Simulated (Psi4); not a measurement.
# DSD-PBEP86/def2-SVPD (density fitting for correlation) run of AlCl2F (SMILES [F][Al]([Cl])[Cl])

What is the vertical singlet–triplet gap of AlCl2F at DSD-PBEP86/def2-SVPD (density fitting for correlation)? 

The results are computed with Psi4 1.11.

### Step 1. The molecule

AlCl2F has 4 atoms, charge 0, and is taken as a singlet. As SMILES, `[F][Al]([Cl])[Cl]`. The coordinates come from a PBE0-D4/def2-TZVP relaxation.

Bond lengths: F1–Al2 1.633 Å, Al2–Cl3 2.065 Å, Al2–Cl4 2.065 Å. Angles: F1–Al2–Cl3 119.2°, F1–Al2–Cl4 119.2°, Cl3–Al2–Cl4 121.5°.

### Step 2. A single-point energy at DSD-PBEP86/def2-SVPD (density fitting for correlation)

job.json

```json
{
 "schema_name": "qcschema_input",
 "schema_version": 1,
 "molecule": {
  "schema_name": "qcschema_molecule",
  "schema_version": 2,
  "symbols": ["F", "Al", "Cl", "Cl"],
  "geometry": [0.16519986, 0.73362948, 3.17918075, 0.00907069, 0.0406858, 0.17687837, 2.31121064, -2.76597323, -1.2537388, -2.48550008, 1.99163905, -2.10233921],
  "molecular_charge": 0,
  "molecular_multiplicity": 1,
  "fix_symmetry": "c1"
 },
 "driver": "energy",
 "model": {
  "method": "dsd-pbep86",
  "basis": "def2-SVPD"
 },
 "keywords": {
  "reference": "rks",
  "puream": true,
  "e_convergence": 1e-09,
  "d_convergence": 1e-08,
  "scf_type": "pk",
  "dft_radial_points": 99,
  "dft_spherical_points": 590,
  "num_frozen_docc": 16
 }
}
```

Run with:

```console
$ psi4 --qcschema job.json -n 1 --memory 2200MB
```

stdout:

```text
[...]
  Running in c1 symmetry.
[...]
  Nuclear repulsion =  244.295361815582453
[...]
  Multiplicity = 1
[...]
  Nalpha       = 28
  Nbeta        = 28
[...]
    Number of basis functions: 101
[...]
   @RKS iter   1: -1261.01434166587774   -5.26626e-01   4.38756e-03 DIIS/ADIIS
[...]
   @RKS iter  10: -1261.08915328934040   -8.18545e-12   3.57923e-09 DIIS
[...]
    Orbital Energies [Eh]
    ---------------------
    Doubly Occupied:
       1A   -103.668415     2A   -103.668406     3A    -57.715151
       4A    -25.730458     5A    -10.203801     6A    -10.203797
       7A     -7.774872     8A     -7.774866     9A     -7.772156
      10A     -7.772154    11A     -7.771721    12A     -7.771710
      13A     -4.732133    14A     -3.132129    15A     -3.129551
      16A     -3.129313    17A     -1.418602    18A     -1.027111
      19A     -1.015111    20A     -0.642459    21A     -0.590378
      22A     -0.587268    23A     -0.546211    24A     -0.499386
      25A     -0.464162    26A     -0.462080    27A     -0.449001
      28A     -0.438870
[...]
  @RKS Final Energy: -1261.08915328934040
   => Energetics <=
    Nuclear Repulsion Energy =            244.2953618155824529
    One-Electron Energy =               -2233.3419211631039616
    Two-Electron Energy =                 752.2589853649054703
    DFT Exchange-Correlation Energy =     -24.3015793067242072
    Empirical Dispersion Energy =           0.0000000000000000
    VV10 Nonlocal Energy =                  0.0000000000000000
    Total Energy =                      -1261.0891532893401745
[...]
 Multipole Moments:
 ------------------------------------------------------------------------------------
     Multipole            Electronic (a.u.)      Nuclear  (a.u.)        Total (a.u.)
 ------------------------------------------------------------------------------------
 L = 1.  Multiply by 2.5417464519 to convert [e a0] to [Debye]
 Dipole X            :          0.0385411           -0.0483080           -0.0097670
 Dipole Y            :          0.1717787           -0.2145795           -0.0428008
 Dipole Z            :          0.7453625           -0.9299528           -0.1845903
 Magnitude           :                                                    0.1897390
[...]
```

The result, in JSON:

```text
{
 "driver": "energy",
 "model": {
  "method": "dsd-pbep86",
  "basis": "def2-SVPD"
 },
 "success": true,
 "return_result": -1261.3718798842601,
 "properties": {
  "calcinfo_nbasis": 101,
  "calcinfo_nmo": 101,
  "calcinfo_nalpha": 28,
  "calcinfo_nbeta": 28,
  "calcinfo_natom": 4,
  "nuclear_repulsion_energy": 244.29536181558245,
  "return_energy": -1261.3718798842601,
  "scf_one_electron_energy": -2233.341921163104,
  "scf_two_electron_energy": 752.2589853649055,
  "scf_xc_energy": -24.301579306724207,
  "scf_dipole_moment": [-0.009766981419177645, -0.04280075757307644, -0.18459030849835578],
  "scf_total_energy": -1261.0891532893404,
  "scf_iterations": 10
 }
}
```

Wall time 9 s (1 thread of Intel Xeon Platinum 8488C (Sapphire Rapids), shared host); peak memory 0.94 GiB.

### Step 3. The triplet at the same level

alcl2f.xyz

```xyz
4
AlCl2F
F      0.087420     0.388220     1.682350
Al     0.004800     0.021530     0.093600
Cl     1.223040    -1.463690    -0.663450
Cl    -1.315270     1.053930    -1.112510
```

job.py

```python
import psi4

psi4.set_memory('2200 MB')
psi4.set_num_threads(1)
psi4.core.set_output_file('psi4.out', False)

with open('alcl2f.xyz') as f:
    atoms = ''.join(f.readlines()[2:])
geom = psi4.geometry('0 3\n' + atoms + 'symmetry c1')

psi4.set_options({
    'basis': 'def2-SVPD',
    'reference': 'uks',
    'puream': True,
    'e_convergence': 1e-09,
    'd_convergence': 1e-08,
    'scf_type': 'pk',
    'dft_radial_points': 99,
    'dft_spherical_points': 590,
    'num_frozen_docc': 16,
    'maxiter': 100,
})

e_tot = psi4.energy('DSD-PBEP86', molecule=geom)
print(f'total energy {e_tot:.8f} hartree = {e_tot * 27.211386:.5f} eV')
```

Run with:

```console
$ python job.py
```

psi4.out:

```text
[...]
  Running in c1 symmetry.
[...]
  Nuclear repulsion =  244.295361750994289
[...]
  Multiplicity = 3
[...]
  Nalpha       = 29
  Nbeta        = 27
[...]
    Number of basis functions: 101
[...]
   @UKS iter   1: -1260.73618784794530   -2.48472e-01   4.32655e-03 DIIS/ADIIS
[...]
   @UKS iter  24: -1260.81726678862128   -1.04592e-11   8.69233e-09 DIIS
[...]
   @S^2 Observed:                2.021704504E+00
[...]
    Orbital Energies [Eh]
    ---------------------
    Alpha Occupied:
       1A   -103.739157     2A   -103.739145     3A    -57.675955
       4A    -25.699996     5A    -10.275455     6A    -10.275446
       7A     -7.853870     8A     -7.853845     9A     -7.842946
      10A     -7.842937    11A     -7.839519    12A     -7.839510
      13A     -4.699046    14A     -3.095122    15A     -3.093673
      16A     -3.091819    17A     -1.391791    18A     -1.105154
      19A     -1.095944    20A     -0.635738    21A     -0.591781
      22A     -0.577645    23A     -0.556434    24A     -0.551385
      25A     -0.544670    26A     -0.528244    27A     -0.514165
      28A     -0.502690    29A     -0.163924
    Alpha Virtual:
[...]
  @UKS Final Energy: -1260.81726678862128
   => Energetics <=
    Nuclear Repulsion Energy =            244.2953617509942887
    One-Electron Energy =               -2231.7627932058921942
    Two-Electron Energy =                 750.9224074330345502
    DFT Exchange-Correlation Energy =     -24.2722427667579268
    Empirical Dispersion Energy =           0.0000000000000000
    VV10 Nonlocal Energy =                  0.0000000000000000
    Total Energy =                      -1260.8172667886212821
[...]
 Multipole Moments:
 ------------------------------------------------------------------------------------
     Multipole            Electronic (a.u.)      Nuclear  (a.u.)        Total (a.u.)
 ------------------------------------------------------------------------------------
 L = 1.  Multiply by 2.5417464519 to convert [e a0] to [Debye]
 Dipole X            :          0.0024189           -0.0483080           -0.0458892
 Dipole Y            :         -0.0019689           -0.2145795           -0.2165484
 Dipole Z            :         -0.0240240           -0.9299528           -0.9539767
 Magnitude           :                                                    0.9793215
[...]
```

The script printed:

```text
total energy -1261.10811298 hartree = -34316.49965 eV
```

It took 22 s on 1 thread of Intel Xeon Platinum 8488C (Sapphire Rapids), shared host; peak memory 0.94 GiB.

### Step 4. Summary of results

Level: DSD-PBEP86/def2-SVPD (density fitting for correlation), 16 core orbitals frozen.

| quantity | value |
| --- | --- |
| singlet: total energy | -1261.37188 Eh |
| singlet: HOMO energy (SCF part's orbitals) | -11.94 eV |
| singlet: LUMO energy (SCF part's orbitals) | -0.01 eV |
| singlet: HOMO–LUMO gap (SCF part's orbitals) | 11.93 eV |
| triplet: total energy | -1261.10811 Eh |
| triplet: HOMO energy (SCF part's orbitals) (highest over α and β) | -4.46 eV |
| triplet: ⟨S²⟩ | 2.022 |
| vertical energy of the triplet above the singlet | 7.177 eV |

At this shape the triplet lies 7.18 eV (693 kJ/mol) above the singlet.
